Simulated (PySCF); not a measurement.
# C8H13N: the cost of one run

Computed with PySCF 2.14.0 and routines of our own; the level stands in each step. Atoms count from 0.

## 1. The starting structure

22 atoms, charge 0, multiplicity 1; geometry from: GFN2-xTB.

## 2. Vibronic structure: TDA BHandHLYP/def2-SV(P)

Job settings and geometry (Å):

```
{"job": {"kind": "vib", "xc": "BHandHLYP", "basis": "def2-SV(P)", "tda": true}, "charge": 0, "multiplicity": 1}
C     -2.762391     0.354981    -1.042166
N     -2.496386     0.330517     0.363750
C     -1.405539    -0.027147     0.868973
C     -0.130931    -0.506167     0.217409
C     -0.285226    -1.953717    -0.248005
C      1.110808    -0.253141     1.043771
C      1.661271     0.571704     0.155561
C      2.913542     1.359124     0.068907
C      0.514269     0.470102    -0.820862
H     -1.941234     0.029889    -1.687096
H     -3.045486     1.375693    -1.305220
H     -3.633714    -0.278572    -1.217190
H     -1.372104     0.004803     1.955370
H      0.647318    -2.305338    -0.685598
H     -1.079754    -2.049547    -0.984627
H     -0.530049    -2.588793     0.601654
H      1.406475    -0.630216     2.005680
H      3.529700     1.195974     0.950217
H      2.684489     2.422217    -0.011211
H      3.480381     1.074816    -0.818040
H      0.756580     0.022778    -1.784579
H     -0.032432     1.399427    -0.976314
```

With the program's defaults for keys left out, this is: TDA BHandHLYP/def2-SV(P) vertical-gradient vibronic structure (displaced harmonic oscillators, Condon), gas phase.

On the command line:

```
$ OMP_NUM_THREADS=1 python excited_run.py task.json out
```

This one command runs all jobs of the session in turn.

Q: Estimate the wall time and peak memory of this first job on 1 thread of Intel Xeon Platinum 8488C, shared host.

About 53 s, with a peak of 0.87 GiB.
